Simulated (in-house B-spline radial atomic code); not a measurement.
# Sg²²⁺: excited configurations

How much energy does it take to promote electrons of Sg²²⁺ to other shells? Each configuration is solved by itself and compared with the reference.

Method: Dirac-Hartree-Fock, average of configuration, Fermi nucleus, basis-set limit. Code: in-house B-spline radial atomic code version 1.

### Step 1. What is computed

| Property | Result |
| --- | --- |
| element | seaborgium (Z = 106) |
| charge | +22 |
| electrons | 84 |
| configuration | [Xe] 4f14 5d10 5f4 6s2 |
| Hamiltonian | Dirac-Coulomb |
| nucleus | Fermi, rms radius 5.967 fm |

The outer shells:

[Xe] 4f14 5d10 5f4 6s2
```
[Xe] core
4f [↑↓][↑↓][↑↓][↑↓][↑↓][↑↓][↑↓]
5d [↑↓][↑↓][↑↓][↑↓][↑↓]
5f [↑ ][↑ ][↑ ][↑ ][  ][  ][  ]
6s [↑↓]
```

The boxes draw the filling by Hund's rule, which heavy ions in jj coupling don't follow; these runs average over all states of the configuration.

The configuration is taken from the isoelectronic series, and need not be the lowest at this charge.

The run's settings:

```ini
Z = 106
electrons = 84.0
configuration = [Xe] 4f14 5d10 5f4 6s2
hamiltonian = dirac
method = hf
spin_polarised = False
nucleus = fermi
rms_radius = 5.966643181944908
mass_number = 269
atomic_mass = 269.128495
speed_of_light = 137.035999084
```

This reference run was done before. Its total energy is -40553.063463 hartree, and its levels are (the highest eight at most):

```csv
orbital,occupation,energy (eV),<r> (bohr)
5s1/2,2,-1128.36,0.5012
5p1/2,2,-1027.01,0.5117
5p3/2,4,-872.10,0.5821
5d3/2,4,-718.36,0.6104
5d5/2,6,-693.98,0.6312
6s1/2,2,-528.83,0.9182
5f5/2,1.71429,-518.00,0.6911
5f7/2,2.28571,-512.76,0.7009
```

### Step 2. Configuration [Xe] 4f14 5d9 5f4 6s2 7p1

The settings differ from step 1 so:

```diff
@@ -2,3 +2,3 @@
 electrons = 84.0
-configuration = [Xe] 4f14 5d10 5f4 6s2
+configuration = [Xe] 4f14 5d9 5f4 6s2 7p1
 hamiltonian = dirac
```

Main fields of the result record, rounded:

```text
{
  "status": "converged",
  "scf [iteration, energy, orbital gradient]": [
    [1, -40479.9509233, 3.44],
    [2, -40531.2109786, 0.882],
    [3, -40537.19328, 0.258],
    [4, -40537.7290605, 0.088],
    [5, -40537.7808431, 0.0313],
    [6, -40537.7886303, 0.0043],
    [7, -40537.7887054, 8.14e-05],
    [8, -40537.7887055, 4.98e-06],
    [9, -40537.7887055, 1.68e-07]
  ],
  "energy [hartree]": {"total": -40537.7887055, "kinetic": 54694.7448897, "nuclear": -107635.24339, "coulomb": 12983.8945353, "exact_exchange": -581.184740376},
  "breit [hartree]": {"gaunt": 71.36775, "retardation": -7.341028, "frequency_dependence": -1.985564},
  "qed [hartree]": {"self_energy": 65.11809, "uehling": -20.80132, "wichmann_kroll": 1.268437},
  "recoil [hartree]": 0.04282103,
  "total_with_corrections [hartree]": -40430.1195231,
  "orbitals [hartree, bohr; first row names the columns]": [
    ["name", "occ", "eps", "<r>"],
    ["1s1/2", 2.0, -6124.3798, 0.010877],
    ["2s1/2", 2.0, -1236.4545, 0.04469],
    ["2p1/2", 2.0, -1198.9749, 0.03529],
    ["2p3/2", 4.0, -905.85042, 0.047593],
    ["3s1/2", 2.0, -344.68245, 0.11748],
    ["3p1/2", 2.0, -327.2639, 0.10933],
    ["3p3/2", 4.0, -256.6993, 0.13116],
    ["3d3/2", 4.0, -230.08167, 0.11231],
    ["3d5/2", 6.0, -217.30066, 0.11843],
    ["4s1/2", 2.0, -111.52795, 0.25222],
    ["4p1/2", 2.0, -103.23111, 0.24853],
    ["4p3/2", 4.0, -83.280838, 0.2879],
    ["4d3/2", 4.0, -70.411257, 0.2804],
    ["4d5/2", 6.0, -66.984853, 0.2914],
    ["5s1/2", 2.0, -42.123356, 0.49975],
    ["5p1/2", 2.0, -38.373366, 0.51001],
    ["5p3/2", 4.0, -32.628284, 0.57963],
    ["4f5/2", 6.0, -50.082849, 0.27145],
    ["4f7/2", 8.0, -49.108886, 0.27657],
    ["5d3/2", 3.6, -27.004813, 0.60659],
    ["5d5/2", 5.4, -26.097764, 0.62689],
    ["5f5/2", 1.7143, -19.568759, 0.6835],
    ["5f7/2", 2.2857, -19.370008, 0.69294],
    ["6s1/2", 2.0, -19.839066, 0.90941],
    ["7p1/2", 0.33333, -11.098053, 1.5461],
    ["7p3/2", 0.66667, -10.236683, 1.6773]
  ],
  "sum_r [bohr^k]": {"-1": 1015.936, "1": 27.48949, "2": 16.61354},
  "energy_minus_base [hartree]": 15.2747575,
  "energy_minus_base_with_corrections [hartree]": 15.269798
}
```

Run time: 2.3 s. Hardware: 1 thread, shared host.

energy_minus_base is the energy less that of the reference run.

### Step 3. [Xe] 4f14 5d9 5f4 6s2 6g1

The settings differ from step 2 so:

```diff
@@ -2,3 +2,3 @@
 electrons = 84.0
-configuration = [Xe] 4f14 5d9 5f4 6s2 7p1
+configuration = [Xe] 4f14 5d9 5f4 6s2 6g1
 hamiltonian = dirac
```

From the record:

```text
{
  "status": "converged",
  "scf [iteration, energy, orbital gradient]": [
    [1, -40477.3268476, 3.44],
    [2, -40529.3082386, 0.885],
    [3, -40535.2123078, 0.263],
    [4, -40535.7459675, 0.0897],
    [5, -40535.7986502, 0.0318],
    [6, -40535.8063807, 0.00416],
    [7, -40535.8064489, 8.45e-05],
    [8, -40535.8064489, 5.81e-06],
    [9, -40535.8064489, 1.43e-07]
  ],
  "energy [hartree]": {"total": -40535.8064489, "kinetic": 54691.2269962, "nuclear": -107633.786151, "coulomb": 12987.9114594, "exact_exchange": -581.15875321},
  "breit [hartree]": {"gaunt": 71.35369, "retardation": -7.339008, "frequency_dependence": -1.984922},
  "qed [hartree]": {"self_energy": 65.11571, "uehling": -20.80093, "wichmann_kroll": 1.268407},
  "recoil [hartree]": 0.04282009,
  "total_with_corrections [hartree]": -40428.1506857,
  "orbitals [hartree, bohr; first row names the columns]": [
    ["name", "occ", "eps", "<r>"],
    ["1s1/2", 2.0, -6124.3854, 0.010877],
    ["2s1/2", 2.0, -1236.4386, 0.04469],
    ["2p1/2", 2.0, -1198.9628, 0.035289],
    ["2p3/2", 4.0, -905.83235, 0.047593],
    ["3s1/2", 2.0, -344.64235, 0.11748],
    ["3p1/2", 2.0, -327.22539, 0.10933],
    ["3p3/2", 4.0, -256.65563, 0.13116],
    ["3d3/2", 4.0, -230.04354, 0.1123],
    ["3d5/2", 6.0, -217.26095, 0.11842],
    ["4s1/2", 2.0, -111.46368, 0.25221],
    ["4p1/2", 2.0, -103.16732, 0.24853],
    ["4p3/2", 4.0, -83.214399, 0.28789],
    ["4d3/2", 4.0, -70.348138, 0.28038],
    ["4d5/2", 6.0, -66.921141, 0.29138],
    ["5s1/2", 2.0, -42.05893, 0.49992],
    ["5p1/2", 2.0, -38.310362, 0.51023],
    ["5p3/2", 4.0, -32.571253, 0.57993],
    ["4f5/2", 6.0, -50.022476, 0.27144],
    ["4f7/2", 8.0, -49.048167, 0.27656],
    ["5d3/2", 3.6, -26.953164, 0.6069],
    ["5d5/2", 5.4, -26.047679, 0.62724],
    ["5f5/2", 1.7143, -19.524022, 0.68411],
    ["5f7/2", 2.2857, -19.325941, 0.69357],
    ["6s1/2", 2.0, -19.797301, 0.91055],
    ["6g7/2", 0.44444, -8.5498171, 1.5465],
    ["6g9/2", 0.55556, -8.5381423, 1.55]
  ],
  "sum_r [bohr^k]": {"-1": 1015.922, "1": 27.41364, "2": 16.41643},
  "energy_minus_base [hartree]": 17.2570141,
  "energy_minus_base_with_corrections [hartree]": 17.2386355
}
```

Run time: 2.3 s. Hardware: 1 thread, shared host.

### Step 4. [Xe] 4f13 5d10 5f4 6s2 8f1

The settings differ from step 3 so:

```diff
@@ -2,3 +2,3 @@
 electrons = 84.0
-configuration = [Xe] 4f14 5d9 5f4 6s2 6g1
+configuration = [Xe] 4f13 5d10 5f4 6s2 8f1
 hamiltonian = dirac
```

From the record:

```text
{
  "status": "converged",
  "scf [iteration, energy, orbital gradient]": [
    [1, -40444.8307647, 3.57],
    [2, -40503.2231241, 0.85],
    [3, -40509.5745916, 0.263],
    [4, -40510.1797292, 0.0957],
    [5, -40510.2412273, 0.0301],
    [6, -40510.249977, 0.00355],
    [7, -40510.2500248, 9.91e-05],
    [8, -40510.2500248, 4.59e-06],
    [9, -40510.2500248, 1.88e-07]
  ],
  "energy [hartree]": {"total": -40510.2500248, "kinetic": 54671.2277998, "nuclear": -107494.971119, "coulomb": 12891.9101569, "exact_exchange": -578.416862075},
  "breit [hartree]": {"gaunt": 71.37046, "retardation": -7.343894, "frequency_dependence": -1.986417},
  "qed [hartree]": {"self_energy": 65.12714, "uehling": -20.80321, "wichmann_kroll": 1.268545},
  "recoil [hartree]": 0.04283305,
  "total_with_corrections [hartree]": -40402.5745686,
  "orbitals [hartree, bohr; first row names the columns]": [
    ["name", "occ", "eps", "<r>"],
    ["1s1/2", 2.0, -6125.7234, 0.010877],
    ["2s1/2", 2.0, -1237.8759, 0.044692],
    ["2p1/2", 2.0, -1200.3728, 0.035292],
    ["2p3/2", 4.0, -907.28199, 0.047597],
    ["3s1/2", 2.0, -346.21915, 0.11747],
    ["3p1/2", 2.0, -328.79072, 0.10932],
    ["3p3/2", 4.0, -258.21764, 0.13113],
    ["3d3/2", 4.0, -231.5953, 0.11227],
    ["3d5/2", 6.0, -218.81658, 0.11839],
    ["4s1/2", 2.0, -112.76049, 0.25169],
    ["4p1/2", 2.0, -104.46348, 0.24795],
    ["4p3/2", 4.0, -84.383776, 0.28701],
    ["4d3/2", 4.0, -71.520814, 0.27896],
    ["4d5/2", 6.0, -68.063021, 0.2898],
    ["5s1/2", 2.0, -42.782318, 0.49726],
    ["5p1/2", 2.0, -39.035847, 0.50719],
    ["5p3/2", 4.0, -33.203927, 0.57606],
    ["4f5/2", 5.5714, -51.301782, 0.26956],
    ["4f7/2", 7.4286, -50.31528, 0.27458],
    ["5d3/2", 4.0, -27.506435, 0.60213],
    ["5d5/2", 6.0, -26.578867, 0.62235],
    ["5f5/2", 1.7143, -20.036455, 0.67534],
    ["5f7/2", 2.2857, -19.831323, 0.68478],
    ["6s1/2", 2.0, -20.163113, 0.90478],
    ["8f5/2", 0.42857, -5.5350231, 2.8817],
    ["8f7/2", 0.57143, -5.5089431, 2.8962]
  ],
  "sum_r [bohr^k]": {"-1": 1014.612, "1": 28.93138, "2": 23.17086},
  "energy_minus_base [hartree]": 42.8134382,
  "energy_minus_base_with_corrections [hartree]": 42.8147525
}
```

Wall time 2.4 s (1 thread, shared host).

### Step 5. Configuration [Xe] 4f14 5d9 5f4 6s2 8p1

The settings differ from step 4 so:

```diff
@@ -2,3 +2,3 @@
 electrons = 84.0
-configuration = [Xe] 4f13 5d10 5f4 6s2 8f1
+configuration = [Xe] 4f14 5d9 5f4 6s2 8p1
 hamiltonian = dirac
```

From the record:

```text
{
  "status": "converged",
  "scf [iteration, energy, orbital gradient]": [
    [1, -40476.471093, 3.44],
    [2, -40528.0387021, 0.881],
    [3, -40533.9360289, 0.258],
    [4, -40534.4678251, 0.0874],
    [5, -40534.5196744, 0.0314],
    [6, -40534.5273933, 0.00422],
    [7, -40534.527465, 8.57e-05],
    [8, -40534.527465, 5.32e-06],
    [9, -40534.527465, 1.51e-07]
  ],
  "energy [hartree]": {"total": -40534.527465, "kinetic": 54690.9716885, "nuclear": -107612.06261, "coulomb": 12967.6643794, "exact_exchange": -581.100922496},
  "breit [hartree]": {"gaunt": 71.36283, "retardation": -7.340287, "frequency_dependence": -1.985323},
  "qed [hartree]": {"self_energy": 65.11745, "uehling": -20.80126, "wichmann_kroll": 1.26843},
  "recoil [hartree]": 0.04281891,
  "total_with_corrections [hartree]": -40426.862798,
  "orbitals [hartree, bohr; first row names the columns]": [
    ["name", "occ", "eps", "<r>"],
    ["1s1/2", 2.0, -6124.5961, 0.010877],
    ["2s1/2", 2.0, -1236.6634, 0.04469],
    ["2p1/2", 2.0, -1199.1848, 0.03529],
    ["2p3/2", 4.0, -906.05852, 0.047593],
    ["3s1/2", 2.0, -344.88493, 0.11748],
    ["3p1/2", 2.0, -327.46655, 0.10933],
    ["3p3/2", 4.0, -256.90093, 0.13116],
    ["3d3/2", 4.0, -230.28468, 0.1123],
    ["3d5/2", 6.0, -217.50333, 0.11843],
    ["4s1/2", 2.0, -111.72453, 0.25222],
    ["4p1/2", 2.0, -103.42758, 0.24853],
    ["4p3/2", 4.0, -83.475873, 0.28789],
    ["4d3/2", 4.0, -70.607306, 0.28038],
    ["4d5/2", 6.0, -67.180511, 0.29138],
    ["5s1/2", 2.0, -42.308849, 0.49968],
    ["5p1/2", 2.0, -38.55826, 0.50994],
    ["5p3/2", 4.0, -32.81008, 0.57948],
    ["4f5/2", 6.0, -50.27935, 0.27142],
    ["4f7/2", 8.0, -49.305232, 0.27655],
    ["5d3/2", 3.6, -27.186209, 0.60632],
    ["5d5/2", 5.4, -26.278308, 0.62658],
    ["5f5/2", 1.7143, -19.746746, 0.68287],
    ["5f7/2", 2.2857, -19.547606, 0.69228],
    ["6s1/2", 2.0, -19.998425, 0.90879],
    ["8p1/2", 0.33333, -7.5863381, 2.2588],
    ["8p3/2", 0.66667, -7.0992748, 2.415]
  ],
  "sum_r [bohr^k]": {"-1": 1015.717, "1": 28.21086, "2": 19.84522},
  "energy_minus_base [hartree]": 18.5359979,
  "energy_minus_base_with_corrections [hartree]": 18.5265231
}
```

Run time: 2.5 s. Hardware: 1 thread, shared host.

Radial density 4πr²n(r) and radial functions P(r) = rR(r):

| r (bohr) | 4πr²n | 5d5/2 | 5f7/2 | 8p3/2 |
| --- | --- | --- | --- | --- |
| 0.00147 | 77.29 | 0.0001 | 0.0000 | 0.0034 |
| 0.00231 | 115.5 | 0.0004 | 0.0000 | 0.0076 |
| 0.00365 | 156.2 | 0.0013 | 0.0000 | 0.0163 |
| 0.00576 | 180.8 | 0.0046 | 0.0001 | 0.0336 |
| 0.00908 | 173.1 | 0.0155 | 0.0003 | 0.0644 |
| 0.0143 | 154.7 | 0.0482 | 0.0015 | 0.1090 |
| 0.0226 | 181.7 | 0.1365 | 0.0073 | 0.1483 |
| 0.0356 | 211.8 | 0.3241 | 0.0320 | 0.1215 |
| 0.0562 | 175.4 | 0.5805 | 0.1198 | -0.0358 |
| 0.0887 | 209.8 | 0.5814 | 0.3503 | -0.2010 |
| 0.140 | 158.3 | -0.1396 | 0.7047 | -0.0179 |
| 0.221 | 161.1 | -0.8968 | 0.7321 | 0.2756 |
| 0.348 | 89.08 | 0.0449 | -0.1604 | -0.1597 |
| 0.549 | 54.55 | 1.4679 | -1.2741 | -0.2031 |
| 0.866 | 18.87 | 0.9327 | -1.0779 | 0.4774 |
| 1.37 | 1.341 | 0.1201 | -0.2472 | -0.5560 |
| 2.15 | 0.3600 | 0.0019 | -0.0096 | 0.5052 |
| 3.40 | 0.1828 | 0.0000 | 0.0000 | 0.4646 |
| 5.36 | 5.683e-05 | 0.0000 | 0.0000 | 0.0087 |
| 8.45 | 2.367e-09 | 0.0000 | 0.0000 | 0.0001 |

Clear maxima of the radial density (full grid of the record): 0.0072, 0.036, 0.089, 0.22, 2.7 bohr.

X-ray form factor of the spherical density:

```csv
sinθ/λ (1/Å),f (electrons)
0,84.000
0.1,82.624
0.2,79.251
0.3,74.890
0.4,69.797
0.6,58.784
0.8,49.337
1,42.078
1.4,32.276
1.8,25.367
2.5,17.408
4,11.196
6,6.615
```

### Step 6. Configuration [Xe] 4f13 5d10 5f4 6s2 8p1

The settings differ from step 5 so:

```diff
@@ -2,3 +2,3 @@
 electrons = 84.0
-configuration = [Xe] 4f14 5d9 5f4 6s2 8p1
+configuration = [Xe] 4f13 5d10 5f4 6s2 8p1
 hamiltonian = dirac
```

From the record:

```text
{
  "status": "converged",
  "scf [iteration, energy, orbital gradient]": [
    [1, -40446.7034089, 3.57],
    [2, -40504.4557905, 0.879],
    [3, -40511.3041838, 0.277],
    [4, -40511.9398876, 0.0926],
    [5, -40512.0015669, 0.0304],
    [6, -40512.0109847, 0.00377],
    [7, -40512.0110434, 0.000104],
    [8, -40512.0110434, 5.46e-06],
    [9, -40512.0110434, 1.2e-07]
  ],
  "energy [hartree]": {"total": -40512.0110434, "kinetic": 54673.7914112, "nuclear": -107505.52616, "coulomb": 12898.1730404, "exact_exchange": -578.449335193},
  "breit [hartree]": {"gaunt": 71.37676, "retardation": -7.344792, "frequency_dependence": -1.98679},
  "qed [hartree]": {"self_energy": 65.12842, "uehling": -20.80341, "wichmann_kroll": 1.268561},
  "recoil [hartree]": 0.04283463,
  "total_with_corrections [hartree]": -40404.3294615,
  "orbitals [hartree, bohr; first row names the columns]": [
    ["name", "occ", "eps", "<r>"],
    ["1s1/2", 2.0, -6125.6283, 0.010877],
    ["2s1/2", 2.0, -1237.7927, 0.044693],
    ["2p1/2", 2.0, -1200.2875, 0.035292],
    ["2p3/2", 4.0, -907.19995, 0.047597],
    ["3s1/2", 2.0, -346.14503, 0.11747],
    ["3p1/2", 2.0, -328.71631, 0.10932],
    ["3p3/2", 4.0, -258.14389, 0.13113],
    ["3d3/2", 4.0, -231.52014, 0.11227],
    ["3d5/2", 6.0, -218.74176, 0.11839],
    ["4s1/2", 2.0, -112.68741, 0.25169],
    ["4p1/2", 2.0, -104.39053, 0.24794],
    ["4p3/2", 4.0, -84.310607, 0.28701],
    ["4d3/2", 4.0, -71.446698, 0.27896],
    ["4d5/2", 6.0, -67.988888, 0.28979],
    ["5s1/2", 2.0, -42.709851, 0.49725],
    ["5p1/2", 2.0, -38.96329, 0.50717],
    ["5p3/2", 4.0, -33.131711, 0.57606],
    ["4f5/2", 5.5714, -51.227493, 0.26956],
    ["4f7/2", 7.4286, -50.240942, 0.27458],
    ["5d3/2", 4.0, -27.433129, 0.60218],
    ["5d5/2", 6.0, -26.505691, 0.6224],
    ["5f5/2", 1.7143, -19.962871, 0.67557],
    ["5f7/2", 2.2857, -19.757774, 0.68502],
    ["6s1/2", 2.0, -20.095185, 0.90476],
    ["8p1/2", 0.33333, -7.6073303, 2.2528],
    ["8p3/2", 0.66667, -7.1181367, 2.4088]
  ],
  "sum_r [bohr^k]": {"-1": 1014.712, "1": 28.39947, "2": 19.97587},
  "energy_minus_base [hartree]": 41.0524196,
  "energy_minus_base_with_corrections [hartree]": 41.0598597
}
```

Wall time 2.5 s (1 thread, shared host).

### Step 7. All configurations in order

| net move | configuration | energy above the reference (eV) | with Breit, QED, recoil (eV) | largest <r> (bohr) |
| --- | --- | --- | --- | --- |
| 5d → 7p | [Xe] 4f14 5d9 5f4 6s2 7p1 | 415.65 | 415.51 | 1.68 |
| 5d → 6g | [Xe] 4f14 5d9 5f4 6s2 6g1 | 469.59 | 469.09 | 1.55 |
| 5d → 8p | [Xe] 4f14 5d9 5f4 6s2 8p1 | 504.39 | 504.13 | 2.41 |
| 4f → 8p | [Xe] 4f13 5d10 5f4 6s2 8p1 | 1117.09 | 1117.30 | 2.41 |
| 4f → 8f | [Xe] 4f13 5d10 5f4 6s2 8f1 | 1165.01 | 1165.05 | 2.90 |

Quantum defects of the promoted electron, δ = n − ζ/√(−2ε) with ζ = 23 and ε its orbital energy in hartree:

| promotion | δ |
| --- | --- |
| 5d → 7p | 1.987 |
| 5d → 8p | 1.965 |
| 4f → 8p | 1.973 |
| 4f → 8f | 1.078 |

The energies run from 415.65 eV (5d → 7p) to 1165.01 eV (4f → 8f). Koopmans' estimate of the ionisation threshold is 512.76 eV; 2 configurations exceed it by over 2 % and could autoionise. Two partly filled shells share a symmetry and can mix in the average, which may lower the energy, for: 4f → 8p; 4f → 8f. These are averages over configurations, without correlation, not spectroscopic levels.
